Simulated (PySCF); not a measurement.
# AgHg radical: EPR parameters

Wanted: EPR parameters for AgHg radical (`[Ag][Hg]`).

Programs: PySCF 2.14.0, with routines of our own; each step states its level. All values are computed. Atoms count from 0.

### 1 The system as given

2 atoms, charge 0, multiplicity 2; geometry from: GFN2-xTB.

### 2 Geometry optimisation at PBE0-D3(BJ)/def2-SVP

Job settings and geometry (Å):

```
{"job": {"xc": "PBE0", "basis": "def2-SVP", "d3": "d3bj", "grid": 1, "maxiter": 30, "shake": 0.01, "kind": "geom"}, "charge": 0, "multiplicity": 2}
Ag     1.358830    -0.028860     0.001840
Hg    -1.341340     0.000050    -0.013960
```

Started as:

```
OMP_NUM_THREADS=1 python heavy_run.py task.json out
```

One launch serves the whole session: the jobs run in the order shown.

Output:

```text
step   0  E = -300.44800194  max force = 0.010631
step   1  E = -300.44967846  max force = 0.001415
step   2  E = -300.44970959  max force = 0.000977
step   3  E = -300.44974508  max force = 0.000101
step   4  E = -300.44974654  max force = 0.000023
optimisation converged
```

It took 16 s on 1 thread of Arm Neoverse V2, shared host; peak memory 0.3 GiB.

Along the way:

```tsv
step	energy from step 0 (eV)	largest force component (eV/Å)
0	0.0000	0.5467
1	-0.0456	0.0728
2	-0.0465	0.0502
3	-0.0474	0.0052
4	-0.0475	0.0012
```

The bond:

```tsv
bond	before (Å)	after (Å)	change (Å)
Ag0–Hg1	2.700	2.901	+0.201
```

The final coordinates are the input of the step that follows.

```tsv
at the end point	value
point group (found at 0.08 Å tolerance)	Cinfv
rotational constants (GHz, main isotopes)	0.859, 0.859
dipole moment (D)	0.49
⟨S²⟩	0.753
```

### 3 EPR parameters: PBE0/pcH-1 Ag:dyall-v2z Hg:dyall-v2z, spin–orbit

Job settings and geometry (Å):

```
{"job": {"kind": "hepr", "xc": "PBE0", "basis": {"default": "pcH-1", "Ag": "dyall-v2z", "Hg": "dyall-v2z"}, "rel": "so"}, "charge": 0, "multiplicity": 2}
Ag     1.449210    -0.030340     0.000256
Hg    -1.451590     0.002720    -0.013005
```

With the program's defaults for keys left out, this is: PBE0/pcH-1 Ag:dyall-v2z Hg:dyall-v2z EPR parameters from three collinear SCF solutions, X2C with spin-orbit coupling, screened-nuclear two-electron part, Gaussian nuclei, gas phase.

Output:

```text
spin-free SCF
start: lowest of 5 solutions in x2c-SVPall, at 0.0000 0.0000 0.0000 0.0000 0.0000 Eh above it
final grid: 29856 points
cycle   1  E = -24940.7519755322  dE = -1.222e+00  |g| = 1.615e+00  |ddm| = 9.281e-01
cycle   2  E = -24940.7507120854  dE =  1.263e-03  |g| = 2.241e-01  |ddm| = 1.098e-01
cycle   3  E = -24940.7482852716  dE =  2.427e-03  |g| = 2.872e-01  |ddm| = 1.695e-01
cycle   4  E = -24940.7536790771  dE = -5.394e-03  |g| = 9.555e-03  |ddm| = 1.002e-01
cycle   5  E = -24940.7536857825  dE = -6.705e-06  |g| = 1.536e-03  |ddm| = 3.817e-03
cycle   6  E = -24940.7536862642  dE = -4.817e-07  |g| = 3.281e-04  |ddm| = 1.016e-03
cycle   7  E = -24940.7536862834  dE = -1.919e-08  |g| = 6.592e-05  |ddm| = 2.102e-04
cycle   8  E = -24940.7536862868  dE = -3.434e-09  |g| = 4.121e-05  |ddm| = 1.317e-04
converged SCF energy = -24940.7536862868
two-component SCF, magnetisation along principal axis 1
cycle   1  E = -24928.5120355071  dE = -2.493e+04  |FDS-SDF| = 5.808e+02
cycle   2  E = -24962.0412536628  dE = -3.353e+01  |FDS-SDF| = 1.897e+00
cycle   3  E = -24962.0467579104  dE = -5.504e-03  |FDS-SDF| = 1.481e-01
cycle   4  E = -24962.0466666120  dE =  9.130e-05  |FDS-SDF| = 1.374e-01
cycle   5  E = -24962.0470362739  dE = -3.697e-04  |FDS-SDF| = 1.891e-02
cycle   6  E = -24962.0470519313  dE = -1.566e-05  |FDS-SDF| = 3.688e-03
cycle   7  E = -24962.0470535439  dE = -1.613e-06  |FDS-SDF| = 7.533e-04
cycle   8  E = -24962.0470537353  dE = -1.913e-07  |FDS-SDF| = 4.588e-04
cycle   9  E = -24962.0470538253  dE = -9.001e-08  |FDS-SDF| = 1.073e-04
cycle  10  E = -24962.0470538509  dE = -2.562e-08  |FDS-SDF| = 4.345e-05
converged, E = -24962.0470538509
two-component SCF, magnetisation along principal axis 2
cycle   1  E = -24928.5120355073  dE = -2.493e+04  |FDS-SDF| = 5.808e+02
cycle   2  E = -24962.0412529103  dE = -3.353e+01  |FDS-SDF| = 1.897e+00
cycle   3  E = -24962.0467568084  dE = -5.504e-03  |FDS-SDF| = 1.481e-01
cycle   4  E = -24962.0466653345  dE =  9.147e-05  |FDS-SDF| = 1.374e-01
cycle   5  E = -24962.0470349872  dE = -3.697e-04  |FDS-SDF| = 1.891e-02
cycle   6  E = -24962.0470506054  dE = -1.562e-05  |FDS-SDF| = 3.686e-03
cycle   7  E = -24962.0470522010  dE = -1.596e-06  |FDS-SDF| = 7.468e-04
cycle   8  E = -24962.0470523819  dE = -1.809e-07  |FDS-SDF| = 4.488e-04
cycle   9  E = -24962.0470524657  dE = -8.376e-08  |FDS-SDF| = 1.013e-04
cycle  10  E = -24962.0470524886  dE = -2.291e-08  |FDS-SDF| = 4.145e-05
converged, E = -24962.0470524886
two-component SCF, magnetisation along principal axis 3
cycle   1  E = -24928.5120355070  dE = -2.493e+04  |FDS-SDF| = 5.808e+02
cycle   2  E = -24962.0412529105  dE = -3.353e+01  |FDS-SDF| = 1.897e+00
cycle   3  E = -24962.0467568085  dE = -5.504e-03  |FDS-SDF| = 1.481e-01
cycle   4  E = -24962.0466653349  dE =  9.147e-05  |FDS-SDF| = 1.374e-01
cycle   5  E = -24962.0470349874  dE = -3.697e-04  |FDS-SDF| = 1.891e-02
cycle   6  E = -24962.0470506055  dE = -1.562e-05  |FDS-SDF| = 3.686e-03
cycle   7  E = -24962.0470522006  dE = -1.595e-06  |FDS-SDF| = 7.468e-04
cycle   8  E = -24962.0470523822  dE = -1.815e-07  |FDS-SDF| = 4.488e-04
cycle   9  E = -24962.0470524656  dE = -8.342e-08  |FDS-SDF| = 1.013e-04
cycle  10  E = -24962.0470524887  dE = -2.316e-08  |FDS-SDF| = 4.145e-05
converged, E = -24962.0470524887

g tensor 1.89045 1.89045 1.99663   isotropic 1.92584

Hyperfine (MHz)
atom isotope      a_iso        A1        A2        A3
  0  107Ag    -1485.61   -1485.75   -1485.75   -1485.33
  1  199Hg     2838.43    2658.63    2658.63    3198.03

Field gradients (au) and densities at the nuclei (bohr^-3)
atom        Vxx        Vyy        Vzz        centre      nuclear mean
  0 Ag     0.1095     0.1095    -0.2190     143620.743     140437.669
  1 Hg     0.7727     0.7728    -1.5455    2326917.895    2128526.473
without picture change
  0 Ag                          -0.2725                    295799.427
  1 Hg                          -2.1797                   6115031.192
```

It took 8.2 min on 1 thread of Arm Neoverse V2, shared host; peak memory 1.3 GiB.

Key values:

```tsv
quantity	value
g(iso)	1.9258
```

Mulliken spin populations:

```tsv
atom	value (e)
Ag0	0.82
Hg1	0.18
```

Orbitals, density, ELF and potential are computed afterwards from the orbital file.

ELF in a plane through or near 2 of the atoms.

Values, 10 rows by 14 columns:
```
0.00 0.00 0.01 0.02 0.02 0.01 0.01 0.01 0.03 0.06 0.06 0.03 0.01 0.00
0.00 0.02 0.07 0.15 0.21 0.17 0.06 0.05 0.16 0.21 0.23 0.19 0.09 0.01
0.01 0.09 0.22 0.34 0.34 0.33 0.21 0.11 0.19 0.20 0.21 0.25 0.22 0.06
0.06 0.22 0.40 0.33 0.40 0.39 0.30 0.15 0.23 0.34 0.25 0.20 0.29 0.19
0.12 0.35 0.38 0.43 0.51 0.58 0.37 0.16 0.55 0.61 0.66 0.21 0.26 0.27
0.13 0.37 0.36 0.48 0.57 0.47 0.40 0.16 0.65 0.48 0.73 0.23 0.25 0.28
0.09 0.30 0.40 0.37 0.58 0.55 0.32 0.15 0.36 0.64 0.44 0.19 0.28 0.24
0.03 0.15 0.34 0.35 0.33 0.32 0.28 0.14 0.19 0.21 0.20 0.23 0.27 0.13
0.00 0.06 0.16 0.29 0.33 0.30 0.15 0.09 0.19 0.21 0.23 0.25 0.18 0.04
0.00 0.00 0.03 0.06 0.08 0.06 0.02 0.02 0.09 0.15 0.15 0.10 0.03 0.00
```
The map spans 8.1 Å across and 5.2 Å up, centred on the molecule. Atoms in the plane (x, y in Å): Ag0 (1.5, 0.0), Hg1 (-1.5, 0.0).

On the surface of density 0.002 e/bohr³ the electrostatic potential runs from 0.26 V near Ag0 to 0.53 V near Hg1.

The spin density lies nearest to Ag0 76 %; Hg1 24 %.

### 4 EPR parameters: PBE0/pcH-1 Ag:dyall-v2z Hg:dyall-v2z, spin-free

Job settings and geometry (Å):

```
{"job": {"kind": "hepr", "xc": "PBE0", "basis": {"default": "pcH-1", "Ag": "dyall-v2z", "Hg": "dyall-v2z"}, "rel": "sf"}, "charge": 0, "multiplicity": 2}
Ag     1.449210    -0.030340     0.000256
Hg    -1.451590     0.002720    -0.013005
```

Level: PBE0/pcH-1 Ag:dyall-v2z Hg:dyall-v2z EPR parameters from three collinear SCF solutions, X2C without spin-orbit coupling, Gaussian nuclei, gas phase.

Output:

```text
spin-free SCF
start: lowest of 5 solutions in x2c-SVPall, at 0.0000 0.0000 0.0000 0.0000 0.0000 Eh above it
final grid: 29856 points
cycle   1  E = -24940.7519755322  dE = -1.222e+00  |g| = 1.615e+00  |ddm| = 9.281e-01
cycle   2  E = -24940.7507120854  dE =  1.263e-03  |g| = 2.241e-01  |ddm| = 1.098e-01
cycle   3  E = -24940.7482852716  dE =  2.427e-03  |g| = 2.872e-01  |ddm| = 1.695e-01
cycle   4  E = -24940.7536790771  dE = -5.394e-03  |g| = 9.555e-03  |ddm| = 1.002e-01
cycle   5  E = -24940.7536857825  dE = -6.705e-06  |g| = 1.536e-03  |ddm| = 3.817e-03
cycle   6  E = -24940.7536862642  dE = -4.817e-07  |g| = 3.281e-04  |ddm| = 1.016e-03
cycle   7  E = -24940.7536862834  dE = -1.919e-08  |g| = 6.592e-05  |ddm| = 2.102e-04
cycle   8  E = -24940.7536862868  dE = -3.434e-09  |g| = 4.121e-05  |ddm| = 1.317e-04
converged SCF energy = -24940.7536862868
two-component SCF, magnetisation along principal axis 1
cycle   1  E = -24940.7536862838  dE = -2.494e+04  |FDS-SDF| = 5.829e-05
cycle   2  E = -24940.7536862844  dE = -6.330e-10  |FDS-SDF| = 6.666e-05
converged, E = -24940.7536862844
two-component SCF, magnetisation along principal axis 2
cycle   1  E = -24940.7536862840  dE = -2.494e+04  |FDS-SDF| = 5.829e-05
cycle   2  E = -24940.7536862846  dE = -6.548e-10  |FDS-SDF| = 6.666e-05
converged, E = -24940.7536862846
two-component SCF, magnetisation along principal axis 3
cycle   1  E = -24940.7536862841  dE = -2.494e+04  |FDS-SDF| = 5.829e-05
cycle   2  E = -24940.7536862845  dE = -4.693e-10  |FDS-SDF| = 6.666e-05
converged, E = -24940.7536862845

g tensor 2.00262 2.00302 2.00302   isotropic 2.00288

Hyperfine (MHz)
atom isotope      a_iso        A1        A2        A3
  0  107Ag    -1497.02   -1497.43   -1497.43   -1496.21
  1  199Hg     2894.03    2835.70    2835.70    3010.67

Field gradients (au) and densities at the nuclei (bohr^-3)
atom        Vxx        Vyy        Vzz        centre      nuclear mean
  0 Ag     0.1093     0.1093    -0.2186     143568.511     140385.366
  1 Hg     0.7053     0.7053    -1.4106    2310582.367    2112718.035
without picture change
  0 Ag                          -0.2730                    295806.828
  1 Hg                          -2.0506                   6116103.823
```

Wall time 3 min (1 thread of Arm Neoverse V2, shared host); peak memory 1.2 GiB.

From this job:

```tsv
quantity	value
g(iso)	2.0029
```

### 5 EPR parameters: PBE0/pcH-1 Ag:dyall-v2z Hg:dyall-v2z, non-relativistic

Job settings and geometry (Å):

```
{"job": {"kind": "hepr", "xc": "PBE0", "basis": {"default": "pcH-1", "Ag": "dyall-v2z", "Hg": "dyall-v2z"}, "rel": "nr"}, "charge": 0, "multiplicity": 2}
Ag     1.449210    -0.030340     0.000256
Hg    -1.451590     0.002720    -0.013005
```

With the program's defaults for keys left out, this is: PBE0/pcH-1 Ag:dyall-v2z Hg:dyall-v2z EPR parameters from three collinear SCF solutions, non-relativistic, Gaussian nuclei, gas phase.

Output:

```text
non-relativistic SCF
start: lowest of 5 solutions in x2c-SVPall, at 0.0000 0.0000 0.0000 0.0000 0.0000 Eh above it
final grid: 29856 points
cycle   1  E = -23609.2952224592  dE = -3.434e+03  |g| = 2.510e+01  |ddm| = 6.061e+00
cycle   2  E = -23609.3516309370  dE = -5.641e-02  |g| = 8.978e+00  |ddm| = 2.478e+00
cycle   3  E = -23610.0624676314  dE = -7.108e-01  |g| = 5.830e+00  |ddm| = 2.998e+00
cycle   4  E = -23611.7795078151  dE = -1.717e+00  |g| = 7.045e-01  |ddm| = 1.846e+00
cycle   5  E = -23611.8404879052  dE = -6.098e-02  |g| = 1.821e-01  |ddm| = 6.589e-01
cycle   6  E = -23611.8477187817  dE = -7.231e-03  |g| = 3.571e-02  |ddm| = 1.883e-01
cycle   7  E = -23611.8480999122  dE = -3.811e-04  |g| = 1.886e-02  |ddm| = 4.834e-02
cycle   8  E = -23611.8481605378  dE = -6.063e-05  |g| = 2.927e-03  |ddm| = 9.671e-03
cycle   9  E = -23611.8481637591  dE = -3.221e-06  |g| = 6.452e-04  |ddm| = 3.375e-03
cycle  10  E = -23611.8481644106  dE = -6.515e-07  |g| = 3.168e-04  |ddm| = 1.955e-03
cycle  11  E = -23611.8481645740  dE = -1.634e-07  |g| = 1.542e-04  |ddm| = 1.237e-03
cycle  12  E = -23611.8481646005  dE = -2.650e-08  |g| = 5.985e-05  |ddm| = 4.723e-04
cycle  13  E = -23611.8481646054  dE = -4.857e-09  |g| = 1.677e-05  |ddm| = 2.617e-04
converged SCF energy = -23611.8481646054
two-component SCF, magnetisation along principal axis 1
cycle   1  E = -23611.8481646055  dE = -2.361e+04  |FDS-SDF| = 2.372e-05
cycle   2  E = -23611.8481646060  dE = -4.184e-10  |FDS-SDF| = 1.850e-05
converged, E = -23611.8481646060
two-component SCF, magnetisation along principal axis 2
cycle   1  E = -23611.8481646054  dE = -2.361e+04  |FDS-SDF| = 2.372e-05
cycle   2  E = -23611.8481646060  dE = -5.384e-10  |FDS-SDF| = 1.851e-05
converged, E = -23611.8481646060
two-component SCF, magnetisation along principal axis 3
cycle   1  E = -23611.8481646052  dE = -2.361e+04  |FDS-SDF| = 2.372e-05
cycle   2  E = -23611.8481646056  dE = -4.402e-10  |FDS-SDF| = 1.850e-05
converged, E = -23611.8481646056

Hyperfine (MHz)
atom isotope      a_iso        A1        A2        A3
  0  107Ag     -887.73    -888.64    -888.64    -885.92
  1  199Hg     1956.37    1898.73    1898.73    2071.66

Field gradients (au) and densities at the nuclei (bohr^-3)
atom        Vxx        Vyy        Vzz        centre      nuclear mean
  0 Ag     0.1032     0.1032    -0.2065      72275.142      72059.723
  1 Hg     0.9323     0.9324    -1.8646     361903.702     359600.593
```

It took 1.9 min on 1 thread of Arm Neoverse V2, shared host; peak memory 1.1 GiB.

### 6 Summary of results

| quantity | value |
| --- | --- |
| point group | Cinfv |
| rotational constants (main isotopes) | 0.86, 0.86 GHz |
| g(iso) (step 3, PBE0/pcH-1 Ag:dyall-v2z Hg:dyall-v2z, spin–orbit) | 1.9258 |
| a(iso) (step 3, PBE0/pcH-1 Ag:dyall-v2z Hg:dyall-v2z, spin–orbit) | 199Hg Hg1 2838.4, 107Ag Ag0 -1485.6 MHz |
| surface potential, least and greatest | 0.26 V and 0.53 V |
| g(iso) (step 4, PBE0/pcH-1 Ag:dyall-v2z Hg:dyall-v2z, spin-free) | 2.0029 |
| a(iso) (step 4, PBE0/pcH-1 Ag:dyall-v2z Hg:dyall-v2z, spin-free) | 199Hg Hg1 2894.0, 107Ag Ag0 -1497.0 MHz |
| a(iso) (step 5, PBE0/pcH-1 Ag:dyall-v2z Hg:dyall-v2z, non-relativistic) | 199Hg Hg1 1956.4, 107Ag Ag0 -887.7 MHz |

What this shows: The optimisation took 4 steps and gained 0.047 eV; among the close pairs (by a distance rule), Ag0–Hg1 changed most, from 2.700 to 2.901 Å. Without spin-orbit coupling g stays near the free electron's, so those rows hold no g shift.
